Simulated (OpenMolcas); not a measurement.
# A workflow on F

Aim: a series of 9 runs (ROHF/def2-SVP, CASSCF(7,4)/def2-SVP, CASPT2(7,4)/def2-SVP, CASPT2[IPEA 0](7,4)/def2-SVP, SC-NEVPT2(7,4)/def2-SVP, PC-NEVPT2(7,4)/def2-SVP, MC-PDFT[tPBE](7,4)/def2-SVP, MC-PDFT[ftPBE](7,4)/def2-SVP, and more) of F. 

The calculation is run with OpenMolcas 26.06.

68 further runs of the same task are left out: 68 set aside as unsound or not needed.

**1. A single-point energy at ROHF/def2-SVP (run 1)**

step1.inp reads:

```
* F Hartree-Fock
>>> EXPORT MOLCAS_PRINT=2
&GATEWAY
BasLib
$CurrDir
Coord
1
bohr
F      0.00000000     0.00000000     0.00000000
Basis
def2-SVP
Group
NoSym
&SEWARD
&SCF
UHF
Spin
2
PrOrbitals
0
&RASSCF
FileOrb
$Project.UnaOrb
Spin
2
Nactel
1 0 0
Inactive
4
Ras2
1
OutOrbitals
Canonical
OrbListing
Few
```

The basis set def2-SVP is read from a file made from the Basis Set Exchange's data (not shown).

Started as:

```console
$ export MOLCAS_MEM=1860
$ pymolcas step1.inp > step1.log
```

Standard output:

```text
--- Start Module: gateway ---
[...]
--- Stop Module: gateway /rc=_RC_ALL_IS_WELL_ ---
[...]
      Basis functions           14
[...]
--- Start Module: scf ---
[...]
       Convergence after   9 Iterations
[...]
::    Total SCF energy                                -99.2840512006
[...]
      Total spin, S                                     0.5012059072
[...]
--- Stop Module: scf /rc=_RC_ALL_IS_WELL_ ---
--- Start Module: rasscf ---
[...]
      Number of active orbitals                  1
[...]
      Spin quantum number                      0.5
[...]
      Active orbitals                            1
[...]
      Number of CSFs                             1
[...]
      Number of root(s) required                 1
[...]
      Convergence after  5 iterations
[...]
      printout of CI-coefficients larger than  0.05 for root  1
      energy=     -99.280473
      conf/sym  1     Coeff  Weight
             1  u   1.00000 1.00000
      Natural orbitals and occupation numbers for root  1
      sym 1:   1.000000
      ************************************************************************************************************************
      *                                                    Final results                                                     *
[...]
::    RASSCF root number  1 Total energy:    -99.28047308
[...]
      Total electronic charge=    9.000000
      Total            charge=   -0.000000
[...]
      Dipole Moment (debye):
      Origin of the operator (angstrom)=    0.0000    0.0000    0.0000
                   X= -2.1922E-16               Y= -4.8842E-16               Z= -3.3287E-16           Total=  6.3041E-16
      Quadrupole Moment (debye*angstrom):
[...]
--- Stop Module: rasscf /rc=_RC_ALL_IS_WELL_ ---
[...]
```

Run time: 2 s. Hardware: 1 thread of Arm Neoverse V2, shared host; peak memory 0.37 GiB.

**2. The F atom: a single-point energy at CASSCF(7,4)/def2-SVP (run 2)**

step2.inp reads:

```
* F CASSCF
&GATEWAY
BASLIB = $CurrDir
COORD
1
bohr
F      0.00000000     0.00000000     0.00000000
BASIS = def2-SVP
GROUP = NoSym
&SEWARD
&RASSCF
FILEORB = $CurrDir/step1.RasOrb
SPIN = 2
NACTEL = 7 0 0
INACTIVE = 1
RAS2 = 4
ORBLISTING = Few
```

The basis set def2-SVP is read from a file made from the Basis Set Exchange's data (not shown).

Run the same way, it converges to -99.28047 Eh (log not shown).

**3. The F atom: a single-point energy at CASPT2(7,4)/def2-SVP (run 3)**

step3.input reads:

```
&GATEWAY
 BasLib = $CurrDir
 Coord
 1
 bohr
 F      0.00000000     0.00000000     0.00000000
 Basis = def2-SVP
 Group = NoSym

&SEWARD

&RASSCF
 FileOrb = $CurrDir/step2.RasOrb
 Spin = 2
 Nactel = 7 0 0
 Inactive = 1
 Ras2 = 4
 OrbListing = Few

&CASPT2
 IPEA = 0.25
 Imaginary = 0.1
 Frozen = 1
```

The basis set def2-SVP is read from a file made from the Basis Set Exchange's data (not shown).

Run the same way, it converges to -99.42496 Eh (log not shown).

Runs 4 to 8 aren't shown in full; the table further down has their settings and results.

**4. The F atom: the energy at MRCI(7,4)/def2-SVP (run 9)**

step9.inp reads:

```
>>> EXPORT MOLCAS_PRINT=2

&GATEWAY
 BasLib=$CurrDir
 Coord
 1
 bohr
 F      0.00000000     0.00000000     0.00000000
 Basis=def2-SVP
 Group=NoSym

&SEWARD

&RASSCF
 FileOrb=$CurrDir/step2.RasOrb
 Spin=2
 Nactel=7 0 0
 Inactive=1
 Ras2=4
 OrbListing=Few

&MOTRA
 LumOrb
 Frozen=1

&GUGA
 Electrons=7
 Spin=2
 Inactive=0
 Active=4
 CIAll=1

&MRCI
 SDCI
```

The basis set def2-SVP is read from a file made from the Basis Set Exchange's data (not shown).

Run the same way, it converges to -99.43073 Eh (log not shown).

**5. The series**

```csv
run,level,active rule,inactive,energy (Eh),dipole moment (D) of the reference,wall time
1,ROHF/def2-SVP,–,–,-99.280473,0.00,2 s
2,"CASSCF(7,4)/def2-SVP",full valence,1,-99.280473,0.00,1.5 s
3,"CASPT2(7,4)/def2-SVP",full valence,1,-99.424959,0.00,1.5 s
4,"CASPT2[IPEA 0](7,4)/def2-SVP",full valence,1,-99.426855,0.00,1.6 s
5,"SC-NEVPT2(7,4)/def2-SVP",full valence,1,-99.406070,0.00,1.6 s
6,"PC-NEVPT2(7,4)/def2-SVP",full valence,1,-99.406346,0.00,1.6 s
7,"MC-PDFT[tPBE](7,4)/def2-SVP",full valence,1,-99.530356,0.00,1.7 s
8,"MC-PDFT[ftPBE](7,4)/def2-SVP",full valence,1,-99.561194,0.00,1.7 s
9,"MRCI(7,4)/def2-SVP",full valence,1,-99.430731,0.00,1.7 s
```

**6. Results**

| quantity | value |
| --- | --- |
| F atom, run 9: total energy | -99.43073 Eh |
| F atom, run 9: dipole moment (CASSCF density) | 0.00 D |

**Reading.** Below the ROHF energy at the same shape and in the same basis (def2-SVP): CASSCF(7,4) +0.0 mEh; CASPT2(7,4) -144.5 mEh; CASPT2[IPEA 0](7,4) -146.4 mEh; SC-NEVPT2(7,4) -125.6 mEh; PC-NEVPT2(7,4) -125.9 mEh; MRCI(7,4) -150.3 mEh. Active-space methods hold only the correlation inside their space unless a perturbation or CI step follows. All runs together took 15 s, the longest 2 s.
